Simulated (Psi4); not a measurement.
# CuCOF (SMILES [O+]#[C-]->[Cu][F]) at MP3/cc-pVDZ

What is the energy change on altering one bond length of CuCOF at MP3/cc-pVDZ? 

The calculation is run with Psi4 1.11.

2 further runs of the same task are left out: 1 that didn't finish, 1 set aside as unsound or not needed.

## 1. The system as given

CuCOF has 4 atoms, charge 0, and is taken as a singlet. As SMILES, `[O+]#[C-]->[Cu][F]`. Geometry: a GFN2-xTB relaxation, a rough one for these elements and not checked as a minimum.

Bond lengths: Cu1–C2 1.744 Å, C2–O3 1.136 Å, Cu1–F4 1.650 Å. Angles: Cu1–C2–O3 179.0°, C2–Cu1–F4 179.1°.

## 2. A single-point energy at MP3/cc-pVDZ

ccufo.inp reads:

```
memory 1600 mb

molecule geom {
  0 1
  Cu    -0.016120     0.010630    -0.743310
  C      0.001020     0.000900     1.000750
  O      0.030730    -0.012530     2.135900
  F     -0.015630     0.000990    -2.393340
  symmetry c1
  no_reorient
  no_com
}

set {
  puream          true
  e_convergence   1e-09
  d_convergence   1e-08
  scf_type        pk
  num_frozen_docc 8
  mp_type         conv
}

e_tot, wfn = energy("mp3/cc-pVDZ", return_wfn=True)
print_variables()
```

On the command line:

```
$ psi4 ccufo.inp ccufo.out -n 1
```

ccufo.out:

```text
[...]
  Running in c1 symmetry.
[...]
  Nuclear repulsion =  218.325188377834309
[...]
  Multiplicity = 1
[...]
  Nalpha       = 26
  Nbeta        = 26
[...]
    Number of basis functions: 85
[...]
   @RHF iter   1: -1848.62364987905903   -1.15661e+00   4.30284e-02 ADIIS/DIIS
[...]
   @RHF iter  15: -1851.17058670100755   -3.18323e-12   9.44422e-09 DIIS
[...]
    Orbital Energies [Eh]
    ---------------------
    Doubly Occupied:
       1A   -328.869671     2A    -40.910909     3A    -35.708165
       4A    -35.708161     5A    -35.707323     6A    -26.153217
       7A    -20.736499     8A    -11.449370     9A     -5.094539
      10A     -3.412265    11A     -3.398036    12A     -3.398035
      13A     -1.580760    14A     -1.430140    15A     -0.871217
      16A     -0.734307    17A     -0.699756    18A     -0.699752
      19A     -0.587443    20A     -0.587417    21A     -0.572004
      22A     -0.564481    23A     -0.564481    24A     -0.475488
      25A     -0.475480    26A     -0.439218
[...]
  @RHF Final Energy: -1851.17058670100755
   => Energetics <=
    Nuclear Repulsion Energy =            218.3251883778343085
    One-Electron Energy =               -3017.3352731230816062
    Two-Electron Energy =                 947.8394980442396900
    Total Energy =                      -1851.1705867010075508
[...]
 Multipole Moments:
 ------------------------------------------------------------------------------------
     Multipole            Electronic (a.u.)      Nuclear  (a.u.)        Total (a.u.)
 ------------------------------------------------------------------------------------
 L = 1.  Multiply by 2.5417464519 to convert [e a0] to [Debye]
 Dipole X            :          0.6704454           -0.6731015           -0.0026562
 Dipole Y            :         -0.4084364            0.4201617            0.0117253
 Dipole Z            :         39.8192590          -37.8027428            2.0165162
 Magnitude           :                                                    2.0165521
[...]
	SCS-MP2 Total Energy (a.u.)        : -1852.29615440255452
	SOS-MP2 Total Energy (a.u.)        : -1852.24208852881270
[...]
	SOS-PI-MP2 Total Energy (a.u.)     : -1852.32451174633616
[...]
	MP2 Total Energy (a.u.)            : -1852.40428615003816
[...]
	SCS-MP3 Total Energy (a.u.)        : -1852.23291429929009
[...]
	MP3 Total Energy (a.u.)            : -1852.15132573698065
[...]
```

Wall time 1.9 min (1 thread of Intel Xeon 6975P-C (Granite Rapids), shared host); peak memory 1.3 GiB.

## 3. The distorted shape

ccufo.json reads:

```json
{
 "schema_name": "qcschema_input",
 "schema_version": 1,
 "molecule": {
  "schema_name": "qcschema_molecule",
  "schema_version": 2,
  "symbols": ["Cu", "C", "O", "F"],
  "geometry": [-0.03092537, 0.02919627, 0.15442464, 0.00146454, 0.01080923, 3.45022038, 0.0576083, -0.01456979, 5.59534299, -0.02953642, 0.00187083, -4.52275712],
  "molecular_charge": 0,
  "molecular_multiplicity": 1,
  "fix_symmetry": "c1"
 },
 "driver": "energy",
 "model": {
  "method": "mp3",
  "basis": "cc-pVDZ"
 },
 "keywords": {
  "puream": true,
  "e_convergence": 1e-09,
  "d_convergence": 1e-08,
  "scf_type": "pk",
  "num_frozen_docc": 8,
  "mp_type": "conv"
 }
}
```

On the command line:

```
$ psi4 --qcschema ccufo.json -n 1 --memory 1600MB
```

stdout:

```text
[...]
  Running in c1 symmetry.
[...]
  Nuclear repulsion =  187.481508972951218
[...]
  Multiplicity = 1
[...]
  Nalpha       = 26
  Nbeta        = 26
[...]
    Number of basis functions: 85
[...]
   @RHF iter   1: -1848.67150183920467   -1.81504e+00   4.23310e-02 DIIS/ADIIS
[...]
   @RHF iter  16: -1851.10878987570050   -2.04636e-12   4.37788e-09 DIIS
[...]
    Orbital Energies [Eh]
    ---------------------
    Doubly Occupied:
       1A   -328.913409     2A    -40.945361     3A    -35.744373
       4A    -35.744371     5A    -35.742711     6A    -26.049259
       7A    -20.768907     8A    -11.481244     9A     -5.130871
      10A     -3.446783    11A     -3.439500    12A     -3.439498
      13A     -1.610308    14A     -1.288360    15A     -0.901360
      16A     -0.767634    17A     -0.728091    18A     -0.728087
      19A     -0.607640    20A     -0.607640    21A     -0.591508
      22A     -0.591506    23A     -0.543880    24A     -0.393110
      25A     -0.393109    26A     -0.381285
[...]
  @RHF Final Energy: -1851.10878987570050
   => Energetics <=
    Nuclear Repulsion Energy =            187.4815089729512181
    One-Electron Energy =               -2955.2209935237347054
    Two-Electron Energy =                 916.6306946750828502
    Total Energy =                      -1851.1087898757004950
[...]
 Multipole Moments:
 ------------------------------------------------------------------------------------
     Multipole            Electronic (a.u.)      Nuclear  (a.u.)        Total (a.u.)
 ------------------------------------------------------------------------------------
 L = 1.  Multiply by 2.5417464519 to convert [e a0] to [Debye]
 Dipole X            :         -0.0509387            0.0488653           -0.0020734
 Dipole Y            :          0.0461844           -0.0252609            0.0209236
 Dipole Z            :          0.3243887            3.3648491            3.6892377
 Magnitude           :                                                    3.6892977
[...]
	SCS-MP2 Total Energy (a.u.)        : -1852.20841105192085
	SOS-MP2 Total Energy (a.u.)        : -1852.15731750724467
[...]
	SOS-PI-MP2 Total Energy (a.u.)     : -1852.23797347890195
[...]
	MP2 Total Energy (a.u.)            : -1852.31059814127320
[...]
	SCS-MP3 Total Energy (a.u.)        : -1852.15266140067615
[...]
	MP3 Total Energy (a.u.)            : -1852.08759953629465
[...]
```

The result, in JSON:

```text
{
 "driver": "energy",
 "model": {
  "method": "mp3",
  "basis": "cc-pVDZ"
 },
 "success": true,
 "return_result": -1852.0875995362946,
 "properties": {
  "calcinfo_nbasis": 85,
  "calcinfo_nmo": 85,
  "calcinfo_nalpha": 26,
  "calcinfo_nbeta": 26,
  "calcinfo_natom": 4,
  "nuclear_repulsion_energy": 187.48150897295122,
  "return_energy": -1852.0875995362946,
  "scf_one_electron_energy": -2955.2209935237347,
  "scf_two_electron_energy": 916.6306946750829,
  "scf_dipole_moment": [-0.0020733733953749306, 0.02092356101572436, 3.6892377491876176],
  "scf_total_energy": -1851.1087898757005,
  "scf_iterations": 16,
  "mp2_same_spin_correlation_energy": -0.3952485490002125,
  "mp2_opposite_spin_correlation_energy": -0.8065597165724308,
  "mp2_singles_energy": 0.0,
  "mp2_doubles_energy": -1.2018082655726432,
  "mp2_correlation_energy": -1.2018082655727085,
  "mp2_total_energy": -1852.3105981412732
 }
}
```

It took 88 s on 1 thread of Intel Xeon 6975P-C (Granite Rapids), shared host; peak memory 1.3 GiB.

## 4. Outcome

Level: MP3/cc-pVDZ, 8 core orbitals frozen.

| quantity | value |
| --- | --- |
| first shape: total energy | -1852.15133 Eh |
| first shape: HOMO energy (Hartree–Fock orbitals) | -11.95 eV |
| first shape: LUMO energy (Hartree–Fock orbitals) | 1.23 eV |
| first shape: HOMO–LUMO gap (Hartree–Fock orbitals) | 13.18 eV |
| first shape: correlation energy (8 core orbitals frozen) | -980.7 mEh |
| distorted shape: total energy | -1852.08760 Eh |
| distorted shape: HOMO energy (Hartree–Fock orbitals) | -10.38 eV |
| distorted shape: LUMO energy (Hartree–Fock orbitals) | 0.29 eV |
| distorted shape: HOMO–LUMO gap (Hartree–Fock orbitals) | 10.66 eV |
| distorted shape: correlation energy (8 core orbitals frozen) | -978.8 mEh |
| energy change with the Cu1–F4 bond stretched from 1.650 to 2.475 Å | 1.734 eV |

In words: With the Cu1–F4 bond stretched from 1.650 to 2.475 Å the energy rises by 1.73 eV (167 kJ/mol). The first shape isn't relaxed at this level, so the change isn't measured from a minimum.
